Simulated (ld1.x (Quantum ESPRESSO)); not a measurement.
# How the radius of the p waves shapes a TM potential for Fe

Aim: generate and test one potential in full, then change the radius of the p waves and see what happens to hardness, ghosts and transferability.

Method: ld1.x (Quantum ESPRESSO) 7.5, PBE, fully relativistic.

### 1 Settings

The settings as typed:

| Item | Value |
| --- | --- |
| element | iron (Fe, Z = 26) |
| type | norm-conserving Troullier–Martins (Kleinman–Bylander form) |
| frozen core | [Ar] |
| valence charge | 8 |
| reference configuration | 3d6 4s2 4p0 |
| partial waves | 4s (bound): rc 2.00 bohr; 4p (bound, empty): rc 2.70 bohr; 3d (bound): rc 0.95 bohr |
| local potential | the d channel |
| core correction | Bessel-smoothed model core, default radius (core density twice the valence density) |

The outer shells as boxes (Hund's rule for the drawing; the calculation is spin-unpolarised):

```
[Ar] core
3d [↑↓][↑ ][↑ ][↑ ][↑ ]
4s [↑↓]
4p [  ][  ][  ]
```

The nodes and maxima of the atom's own shells, from an earlier all-electron run, set the scale for the radii.

All-electron outer shells of the reference configuration (PBE, scalar-relativistic, ld1.x):

```tsv
shell	level (eV)	outermost node (bohr)	outermost maximum (bohr)
3s	-94.02	0.33	0.70
3p	-60.04	0.30	0.72
3d	-7.50	–	0.71
4s	-5.29	1.00	2.41
4p	-1.33	1.10	3.33
```

### 2 The first potential

File Fe.in:

```
 &input
   title='Fe', zed=26., rel=2, dft='PBE', iswitch=3,
   config='[Ar] 3d6 4s2 4p0', rel_dist='average',
   nld=5, rlderiv=2.95, eminld=-3.0, emaxld=5.0, deld=0.02
 /
 &inputp
   pseudotype=2, tm=.true., lloc=2,
   nlcc=.true., new_core_ps=.true.,
   file_pseudopw='Fe.UPF', file_wfcaegen='ae.wfc', file_wfcncgen='nc.wfc', file_beta='beta', file_chi='chi'
 /
3
4S  1  0   2.00   0.00  2.00  2.00  0.0
4P  2  1   0.00   0.00  2.70  2.70  0.0
3D  3  2   6.00   0.00  0.95  0.95  0.0
 &test
   configts(1)='3d6 4s2 4p0'
 /
```

Command:

```console
ld1.x < Fe.in > Fe.out
```

What the program wrote to Fe.out (without the banner and most projector matrices):

```text
     Program LD1 v.7.5
     --------------------------- All-electron run ----------------------------

     Fe
     dirac relativistic calculation

     atomic number is 26.00
     dft =PBE   lsd =0 sic =0 latt =0  beta=0.20 tr2=1.0E-14
     Exchange-correlation= PBE
                           (   1   4   3   4   0   0   0)
     mesh =1191 r(mesh) = 101.18024 a.u. xmin = -7.00 dx = 0.01250
     1 Ry =  13.60569312 eV, c = 137.03599908

     n l j   nl                  e(Ry)          e(Ha)          e(eV)
     Spin orbit split results
     1 0 0.5 1S 1( 2.00)      -514.3002      -257.1501     -6997.4102
     2 0 0.5 2S 1( 2.00)       -60.2314       -30.1157      -819.4895
     2 1 0.5 2P 1( 2.00)       -51.9329       -25.9664      -706.5824
     2 1 1.5 2P 1( 4.00)       -51.0155       -25.5078      -694.1015
     3 0 0.5 3S 1( 2.00)        -6.9086        -3.4543       -93.9960
     3 1 0.5 3P 1( 2.00)        -4.4880        -2.2440       -61.0623
     3 1 1.5 3P 1( 4.00)        -4.3747        -2.1873       -59.5202
     3 2 1.5 3D 1( 2.40)        -0.5583        -0.2792        -7.5964
     3 2 2.5 3D 1( 3.60)        -0.5471        -0.2736        -7.4443
     4 0 0.5 4S 1( 2.00)        -0.3889        -0.1945        -5.2913
     4 1 0.5 4P 1( 0.00)        -0.0996        -0.0498        -1.3545
     4 1 1.5 4P 1( 0.00)        -0.0964        -0.0482        -1.3112
     Averaged results
     1 0     1S 1( 2.00)      -514.3002      -257.1501     -6997.4102
     2 0     2S 1( 2.00)       -60.2314       -30.1157      -819.4895
     2 1     2P 1( 6.00)       -51.3213       -25.6606      -698.2618
     3 0     3S 1( 2.00)        -6.9086        -3.4543       -93.9960
     3 1     3P 1( 6.00)        -4.4124        -2.2062       -60.0342
     3 2     3D 1( 6.00)        -0.5516        -0.2758        -7.5052
     4 0     4S 1( 2.00)        -0.3889        -0.1945        -5.2913
     4 1     4P 1( 0.00)        -0.0974        -0.0487        -1.3256

     final scf error:  9.2E-15 reached in  32 iterations

     Etot =   -2544.954159 Ry,   -1272.477080 Ha,  -34625.865304 eV

     Ekin =    2580.331492 Ry,    1290.165746 Ha,   35107.198431 eV
     Encl =   -6090.775582 Ry,   -3045.387791 Ha,  -82869.223452 eV
     Eh   =    1076.654073 Ry,     538.327037 Ha,   14648.624919 eV
     Exc  =    -111.164142 Ry,     -55.582071 Ha,   -1512.465202 eV

     normalization and overlap integrals

     s(1S/1S) =  1.000000  <r> =   0.0585  <r2> =    0.0046  r(max) =   0.0385
     s(2S/2S) =  1.000000  <r> =   0.2667  <r2> =    0.0841  r(max) =   0.2213
     s(2P/2P) =  1.000000  <r> =   0.2334  <r2> =    0.0671  r(max) =   0.1790
     s(2P/2P) =  1.000000  <r> =   0.2365  <r2> =    0.0687  r(max) =   0.1812
     s(3S/3S) =  1.000000  <r> =   0.8105  <r2> =    0.7587  r(max) =   0.6990
     s(3P/3P) =  1.000000  <r> =   0.8514  <r2> =    0.8557  r(max) =   0.7078
     s(3P/3P) =  1.000000  <r> =   0.8608  <r2> =    0.8748  r(max) =   0.7167
     s(3D/3D) =  1.000000  <r> =   1.1367  <r2> =    1.7508  r(max) =   0.7078
     s(3D/3D) =  1.000000  <r> =   1.1438  <r2> =    1.7747  r(max) =   0.7167
     s(4S/4S) =  1.000000  <r> =   2.9887  <r2> =   10.4180  r(max) =   2.4095
     s(4P/4P) =  1.000000  <r> =   4.4334  <r2> =   23.7479  r(max) =   3.2933
     s(4P/4P) =  1.000000  <r> =   4.4908  <r2> =   24.3650  r(max) =   3.3348

     ------------------------ End of All-electron run ------------------------

     --------------------- Generating NC pseudopotential ---------------------

      Generating local pot.: lloc=2, j= 1.50, matching radius rcloc =   0.9500

      Generating local pot.: lloc=2, j= 2.50, matching radius rcloc =   0.9500

      Computing core charge for nlcc:

       r > 0.88 : true rho core
      Core charge pseudized with two Bessel functions
      Integrated core pseudo-charge :  10.19

     Fully relativistic calculation: |psi|^2

     Wfc 4S LC norm =  0.99996974 SC norm =  0.00002837 missing  0.00000188

     Wfc 4P LC norm =  0.99998640 SC norm =  0.00001344 missing  0.00000016

     Wfc 4P LC norm =  0.99998674 SC norm =  0.00001028 missing  0.00000297

      Wfc   4S  rcut= 1.998  Using Troullier-Martins method

      Wfc   4P  rcut= 2.696  Using Troullier-Martins method

      Wfc   4P  rcut= 2.696  Using Troullier-Martins method

     ------------------- End of pseudopotential generation -------------------

     [... the all-electron block is printed once more ...]


     Computing logarithmic derivative in   2.96143
     Computing logarithmic derivative in   2.96143
     Computing the partial wave expansion
     R is outside the sphere for l=    0 j= 0.50
     R is outside the sphere for l=    1 j= 0.50
     R is outside the sphere for l=    1 j= 1.50
       no projector for channel:   2
       no projector for channel:   2

     ---------------------- Testing the pseudopotential ----------------------

     Fe
     dirac relativistic calculation

     atomic number is 26.00   valence charge is  8.00
     dft =PBE   lsd =0 sic =0 latt =0  beta=0.20 tr2=1.0E-14
     mesh =1191 r(mesh) = 101.18024 xmin = -7.00 dx = 0.01250

     n l  j  nl             e AE (Ry)       e PS (Ry)    De AE-PS (Ry)
     3 2 1.5 3D   1( 2.40)       -0.55832       -0.55158       -0.00675  !
     3 2 2.5 3D   1( 3.60)       -0.54715       -0.55158        0.00443
     1 0 0.5 4S   1( 2.00)       -0.38890       -0.38890        0.00000
     2 1 0.5 4P   1( 0.00)       -0.09956       -0.09956       -0.00000
     2 1 1.5 4P   1( 0.00)       -0.09637       -0.09637        0.00000

     eps = 4.5E-15  iter = 19

     Etot =   -2544.954159 Ry,   -1272.477080 Ha,  -34625.865304 eV
     Etotps =   -63.032387 Ry,     -31.516193 Ha,    -857.599309 eV

     Ekin =      79.323642 Ry,      39.661821 Ha,    1079.253136 eV
     Encl =    -150.233815 Ry,     -75.116908 Ha,   -2044.035186 eV
     Ehrt =      40.012102 Ry,      20.006051 Ha,     544.392383 eV
     Ecxc =     -33.007902 Ry,     -16.503951 Ha,    -449.095391 eV
     (Ecc =     -19.982953 Ry,      -9.991476 Ha,    -271.881921 eV)
     Epseu=       0.873586 Ry,       0.436793 Ha,      11.885749 eV

     ---------------------- End of pseudopotential test ----------------------
```

Wall time 3.9 s (1 thread, shared host). This counts the later configuration tests of the new file too.

### 3 Transferability test

File Fe.test.in:

```
 &input
   title='Fe', zed=26., rel=2, dft='PBE', iswitch=2,
   config='[Ar] 3d6 4s2 4p0', rel_dist='average'
 /
 &test
   file_pseudo='Fe.UPF', nconf=8,
   configts(1)='3d6 4s2 4p0',
   configts(2)='3d6 4s1 4p0',
   configts(3)='3d6 4s0 4p0',
   configts(4)='3d5 4s0 4p0',
   configts(5)='3d7 4s1 4p0',
   configts(6)='3d6 4s1 4p1',
   configts(7)='3d4 4s0 4p0',
   configts(8)='3d6.5 4s1.5 4p0'
 /
```

Command:

```console
ld1.x < Fe.test.in > Fe.test.out
```

Fe.test.out, the pseudopotential blocks, each with the warnings that came before it:

```text
     ---------------------- Testing the pseudopotential ----------------------

     Fe
     dirac relativistic calculation

     atomic number is 26.00   valence charge is  8.00
     dft =PBE   lsd =0 sic =0 latt =0  beta=0.20 tr2=1.0E-14
     mesh =1191 r(mesh) = 101.18024 xmin = -7.00 dx = 0.01250

     n l  j  nl             e AE (Ry)       e PS (Ry)    De AE-PS (Ry)
     3 2 1.5 3D   1( 2.40)       -0.55832       -0.55158       -0.00675  !
     3 2 2.5 3D   1( 3.60)       -0.54715       -0.55158        0.00443
     1 0 0.5 4S   1( 2.00)       -0.38890       -0.38890        0.00000
     2 1 0.5 4P   1( 0.00)       -0.09956       -0.09956       -0.00000
     2 1 1.5 4P   1( 0.00)       -0.09637       -0.09637        0.00000

     eps = 4.5E-15  iter = 19

     Etot =   -2544.954159 Ry,   -1272.477080 Ha,  -34625.865304 eV
     Etotps =   -63.032387 Ry,     -31.516193 Ha,    -857.599309 eV

     Ekin =      79.323642 Ry,      39.661821 Ha,    1079.253136 eV
     Encl =    -150.233815 Ry,     -75.116908 Ha,   -2044.035186 eV
     Ehrt =      40.012102 Ry,      20.006051 Ha,     544.392383 eV
     Ecxc =     -33.007902 Ry,     -16.503951 Ha,    -449.095391 eV
     (Ecc =     -19.982953 Ry,      -9.991476 Ha,    -271.881921 eV)
     Epseu=       0.873586 Ry,       0.436793 Ha,      11.885749 eV

     ---------------------- End of pseudopotential test ----------------------

     ---------------------- Testing the pseudopotential ----------------------

     Fe
     [...]
     n l  j  nl             e AE (Ry)       e PS (Ry)    De AE-PS (Ry)
     3 2 1.5 3D   1( 2.40)       -1.17952       -1.16662       -0.01290  !
     3 2 2.5 3D   1( 3.60)       -1.16818       -1.16662       -0.00156
     1 0 0.5 4S   1( 1.00)       -0.90604       -0.90725        0.00121
     2 1 0.5 4P   1( 0.00)       -0.54335       -0.54426        0.00091
     2 1 1.5 4P   1( 0.00)       -0.53740       -0.53832        0.00092

     eps = 5.7E-15  iter = 17

     Etot =   -2544.312588 Ry,   -1272.156294 Ha,  -34617.136286 eV
     Etotps =   -62.390388 Ry,     -31.195194 Ha,    -848.864470 eV
     dEtot_ae =       0.641571 Ry
     dEtot_ps =       0.641999 Ry,   Delta E=      -0.000428 Ry

     [...]
     ---------------------- End of pseudopotential test ----------------------

     Warning: n=1, l=0 expected 0 nodes, found 1
     Warning: n=2, l=1 expected 0 nodes, found 1
     ---------------------- Testing the pseudopotential ----------------------

     Fe
     [...]
     n l  j  nl             e AE (Ry)       e PS (Ry)    De AE-PS (Ry)
     3 2 1.5 3D   1( 2.40)       -1.89708       -1.88035       -0.01673  !
     3 2 2.5 3D   1( 3.60)       -1.88549       -1.88035       -0.00514  !
     1 0 0.5 4S   1( 0.00)       -1.48450       -1.49182        0.00732  !
     2 1 0.5 4P   1( 0.00)       -1.05673       -1.13195        0.07522  !
     2 1 1.5 4P   1( 0.00)       -1.04790       -1.04790        0.00000

     eps = 1.0E-14  iter = 14

     Etot =   -2543.121675 Ry,   -1271.560837 Ha,  -34600.933078 eV
     Etotps =   -61.196193 Ry,     -30.598097 Ha,    -832.616628 eV
     dEtot_ae =       1.832485 Ry
     dEtot_ps =       1.836193 Ry,   Delta E=      -0.003708 Ry

     [...]
     ---------------------- End of pseudopotential test ----------------------

     ---------------------- Testing the pseudopotential ----------------------

     Fe
     [...]
     n l  j  nl             e AE (Ry)       e PS (Ry)    De AE-PS (Ry)
     3 2 1.5 3D   1( 2.00)       -3.18395       -3.20982        0.02587  !
     3 2 2.5 3D   1( 3.00)       -3.17088       -3.20982        0.03894  !
     1 0 0.5 4S   1( 0.00)       -2.30035       -2.30035        0.00000
     2 1 0.5 4P   1( 0.00)       -1.78255       -1.78255        0.00000
     2 1 1.5 4P   1( 0.00)       -1.76932       -1.76932        0.00000

     eps = 5.5E-15  iter = 16

     Etot =   -2540.606354 Ry,   -1270.303177 Ha,  -34566.710397 eV
     Etotps =   -58.672938 Ry,     -29.336469 Ha,    -798.285995 eV
     dEtot_ae =       4.347805 Ry
     dEtot_ps =       4.359448 Ry,   Delta E=      -0.011643 Ry

     [...]
     ---------------------- End of pseudopotential test ----------------------

     ---------------------- Testing the pseudopotential ----------------------

     Fe
     [...]
     n l  j  nl             e AE (Ry)       e PS (Ry)    De AE-PS (Ry)
     3 2 1.5 3D   1( 2.80)       -0.28641       -0.27317       -0.01324  !
     3 2 2.5 3D   1( 4.20)       -0.27643       -0.27317       -0.00326
     1 0 0.5 4S   1( 1.00)       -0.31271       -0.31921        0.00650  !
     2 1 0.5 4P   1( 0.00)       -0.06522       -0.06798        0.00276
     2 1 1.5 4P   1( 0.00)       -0.06308       -0.06581        0.00273

     eps = 5.9E-15  iter = 15

     Etot =   -2545.012316 Ry,   -1272.506158 Ha,  -34626.656570 eV
     Etotps =   -63.081981 Ry,     -31.540990 Ha,    -858.274075 eV
     dEtot_ae =      -0.058157 Ry
     dEtot_ps =      -0.049594 Ry,   Delta E=      -0.008563 Ry

     [...]
     ---------------------- End of pseudopotential test ----------------------

     ---------------------- Testing the pseudopotential ----------------------

     Fe
     [...]
     n l  j  nl             e AE (Ry)       e PS (Ry)    De AE-PS (Ry)
     3 2 1.5 3D   1( 2.40)       -0.68215       -0.67334       -0.00881  !
     3 2 2.5 3D   1( 3.60)       -0.67088       -0.67334        0.00246
     1 0 0.5 4S   1( 1.00)       -0.46740       -0.46767        0.00027
     2 1 0.5 4P   1( 0.33)       -0.15842       -0.15841       -0.00001
     2 1 1.5 4P   1( 0.67)       -0.15459       -0.15457       -0.00002

     eps = 6.6E-15  iter = 20

     Etot =   -2544.652483 Ry,   -1272.326241 Ha,  -34621.760786 eV
     Etotps =   -62.730573 Ry,     -31.365286 Ha,    -853.492921 eV
     dEtot_ae =       0.301677 Ry
     dEtot_ps =       0.301814 Ry,   Delta E=      -0.000137 Ry

     [...]
     ---------------------- End of pseudopotential test ----------------------

     ---------------------- Testing the pseudopotential ----------------------

     Fe
     [...]
     n l  j  nl             e AE (Ry)       e PS (Ry)    De AE-PS (Ry)
     3 2 1.5 3D   1( 1.60)       -4.66648       -4.78561        0.11913  !
     3 2 2.5 3D   1( 2.40)       -4.65184       -4.78561        0.13377  !
     1 0 0.5 4S   1( 0.00)       -3.21793       -3.21793        0.00000
     2 1 0.5 4P   1( 0.00)       -2.61949       -2.61949        0.00000
     2 1 1.5 4P   1( 0.00)       -2.60160       -2.60160        0.00000

     eps = 6.0E-15  iter = 10

     Etot =   -2536.704439 Ry,   -1268.352219 Ha,  -34513.622135 eV
     Etotps =   -54.694479 Ry,     -27.347240 Ha,    -744.156300 eV
     dEtot_ae =       8.249721 Ry
     dEtot_ps =       8.337907 Ry,   Delta E=      -0.088187 Ry

     [...]
     ---------------------- End of pseudopotential test ----------------------

     ---------------------- Testing the pseudopotential ----------------------

     Fe
     [...]
     n l  j  nl             e AE (Ry)       e PS (Ry)    De AE-PS (Ry)
     3 2 1.5 3D   1( 2.60)       -0.40924       -0.39645       -0.01279  !
     3 2 2.5 3D   1( 3.90)       -0.39868       -0.39645       -0.00223
     1 0 0.5 4S   1( 1.50)       -0.34829       -0.35125        0.00296
     2 1 0.5 4P   1( 0.00)       -0.08095       -0.08229        0.00134
     2 1 1.5 4P   1( 0.00)       -0.07833       -0.07966        0.00133

     eps = 5.3E-15  iter = 15

     Etot =   -2545.007622 Ry,   -1272.503811 Ha,  -34626.592696 eV
     Etotps =   -63.083260 Ry,     -31.541630 Ha,    -858.291476 eV
     dEtot_ae =      -0.053462 Ry
     dEtot_ps =      -0.050873 Ry,   Delta E=      -0.002589 Ry

     [...]
     ---------------------- End of pseudopotential test ----------------------
```

Energies count from the reference configuration 3d6 4s2 4p0; the error is all-electron less pseudo. A star marks tests that logged a warning. The frozen-core shift comes from a second all-electron run, not shown, with the core orbitals held at their reference shape; it is that run's ΔE less the relaxed one.

| valence configuration | charge | ΔE all-electron (eV) | error AE − PS (meV) | frozen-core shift (meV) |
| --- | --- | --- | --- | --- |
| 3d6 4s1 4p0 | +1 | 8.729 | -5.8 | +1.5 |
| 3d6 4s0 4p0 * | +2 | 24.932 | -50 | +7.3 |
| 3d5 4s0 4p0 | +3 | 59.155 | -158 | +281 |
| 3d7 4s1 4p0 | 0 | -0.791 | -117 | +71 |
| 3d6 4s1 4p1 | 0 | 4.105 | -1.9 | +0.5 |
| 3d4 4s0 4p0 | +4 | 112.243 | -1200 | +1583 |
| 3d6.5 4s1.5 4p0 | 0 | -0.727 | -35 | +23 |

### 4 Logarithmic derivatives

Taken from the files of the generation run. The phase is arctan(r·u′/u) with u = r·R, unwrapped, with energies in Ry. A pole is an energy at which the radial function vanishes at the test radius. The pseudo phase is shifted by a multiple of π to meet the all-electron one at the reference energy. Levels narrower than the energy grid can be missing from the poles. The last column is the largest difference on the grid between −1 and +1 Ry.

| channel | radius (bohr) | reference (Ry) | poles AE | poles PS | window around the reference with phases within 0.05 rad (Ry) | largest difference near zero (rad) |
| --- | --- | --- | --- | --- | --- | --- |
| s | 2.96 | -0.39 | 0.73 | 0.61, 1.62 | below 0.8 | 0.054 |
| p1/2 | 2.96 | -0.10 | 1.54 | 1.44 | below 2.1 | 0.011 |
| p3/2 | 2.96 | -0.10 | 1.58 | 1.46 | below 2.1 | 0.012 |
| d3/2 | 2.96 | -0.56 | -0.49, 3.07 | -0.48, 3.10 | not even at the reference energy | 0.179 |
| d5/2 | 2.96 | -0.55 | -0.48, 3.08 | -0.48, 3.10 | above -0.5 | 0.108 |

Phases (rad) along the scan:

| E (Ry) | d3/2 AE | d3/2 PS | p1/2 AE | p1/2 PS |
| --- | --- | --- | --- | --- |
| -3.00 | 1.380 | 1.380 | 1.362 | 1.361 |
| -2.52 | 1.363 | 1.363 | 1.340 | 1.338 |
| -2.04 | 1.340 | 1.340 | 1.308 | 1.307 |
| -1.56 | 1.307 | 1.307 | 1.260 | 1.259 |
| -1.08 | 1.241 | 1.242 | 1.177 | 1.176 |
| -0.60 | -0.244 | -0.065 | 0.991 | 0.990 |
| -0.12 | -1.875 | -1.873 | 0.326 | 0.326 |
| 0.36 | -2.062 | -2.058 | -0.986 | -0.992 |
| 0.84 | -2.508 | -2.498 | -1.385 | -1.395 |
| 1.32 | -3.736 | -3.719 | -1.528 | -1.545 |
| 1.80 | -4.367 | -4.361 | -1.612 | -1.641 |
| 2.28 | -4.568 | -4.564 | -1.680 | -1.742 |
| 2.76 | -4.667 | -4.664 | -1.757 | -1.930 |
| 3.24 | -4.734 | -4.731 | -1.874 | -2.843 |
| 3.72 | -4.792 | -4.788 | -2.144 | -4.300 |
| 4.20 | -4.858 | -4.851 | -3.145 | -4.552 |
| 4.68 | -4.956 | -4.943 | -4.170 | -4.646 |

### 5 Cutoff and ghost test in a Bessel basis

A separate test, outside the generator: the pseudo-atom's Hamiltonian at the reference potential is diagonalised in spherical Bessel functions j_l(qr) that vanish at 20 bohr, with q² up to the cutoff.

All-electron valence levels (Ry): 4s -0.3889, 4p1/2 -0.0996, 4p3/2 -0.0964, 3d3/2 -0.5583, 3d5/2 -0.5472. The lowest levels of each channel (Ry) by cutoff; the last column sums, over occupied levels, occupation times the distance from the level at 400 Ry. A positive value at high cutoff is not a bound level.

| cutoff (Ry) | s #1 | s #2 | p1/2 #1 | p1/2 #2 | p3/2 #1 | p3/2 #2 | d3/2 #1 | d5/2 #1 | f #1 | Σ f·Δε (mRy) |
| --- | --- | --- | --- | --- | --- | --- | --- | --- | --- | --- |
| 8 | -3.6657 | -0.3847 | -0.0992 | 0.0470 | -0.0960 | 0.0477 | 0.0568 | 0.0568 | 0.1111 | 3658.8 |
| 15 | -11.8955 | -0.3866 | -0.0996 | 0.0470 | -0.0964 | 0.0476 | 0.0561 | 0.0561 | 0.1111 | 3650.6 |
| 25 | -20.6280 | -0.3887 | -2.2814 | -0.0995 | -2.4284 | -0.0964 | 0.0550 | 0.0550 | 0.1111 | 3639.5 |
| 40 | -27.5938 | -0.3889 | -6.3978 | -0.0995 | -6.5375 | -0.0964 | 0.0514 | 0.0514 | 0.1111 | 3617.7 |
| 55 | -30.6609 | -0.3889 | -9.5246 | -0.0995 | -9.6592 | -0.0964 | 0.0329 | 0.0329 | 0.1111 | 3506.5 |
| 80 | -32.6386 | -0.3889 | -12.4861 | -0.0995 | -12.6135 | -0.0964 | -0.1267 | -0.1267 | 0.1111 | 2549.0 |
| 110 | -33.3407 | -0.3889 | -13.8039 | -0.0995 | -13.9269 | -0.0964 | -0.3703 | -0.3703 | 0.1111 | 1087.3 |
| 160 | -33.4798 | -0.3889 | -14.2403 | -0.0995 | -14.3605 | -0.0964 | -0.5317 | -0.5317 | 0.1111 | 119.1 |
| 200 | -33.4811 | -0.3889 | -14.2647 | -0.0995 | -14.3847 | -0.0964 | -0.5502 | -0.5502 | 0.1111 | 8.3 |
| 230 | -33.4825 | -0.3889 | -14.2655 | -0.0995 | -14.3854 | -0.0964 | -0.5513 | -0.5513 | 0.1111 | 1.3 |
| 260 | -33.4842 | -0.3889 | -14.2658 | -0.0995 | -14.3857 | -0.0964 | -0.5514 | -0.5514 | 0.1111 | 1.0 |
| 350 | -33.4864 | -0.3889 | -14.2674 | -0.0995 | -14.3872 | -0.0964 | -0.5515 | -0.5515 | 0.1111 | 0.1 |
| 400 | -33.4866 | -0.3889 | -14.2676 | -0.0995 | -14.3875 | -0.0964 | -0.5515 | -0.5515 | 0.1111 | 0.0 |

The sum stays within 10 mRy from 200 Ry and within 1 mRy from 260 Ry. The sum leaves out empty levels, which can need more. Ghost test: ghost states, bound below the all-electron valence or empty levels of the same l: s at -455.6 eV, p3/2 at -195.8 eV, p1/2 at -194.1 eV.

[end of part 1 of 2]
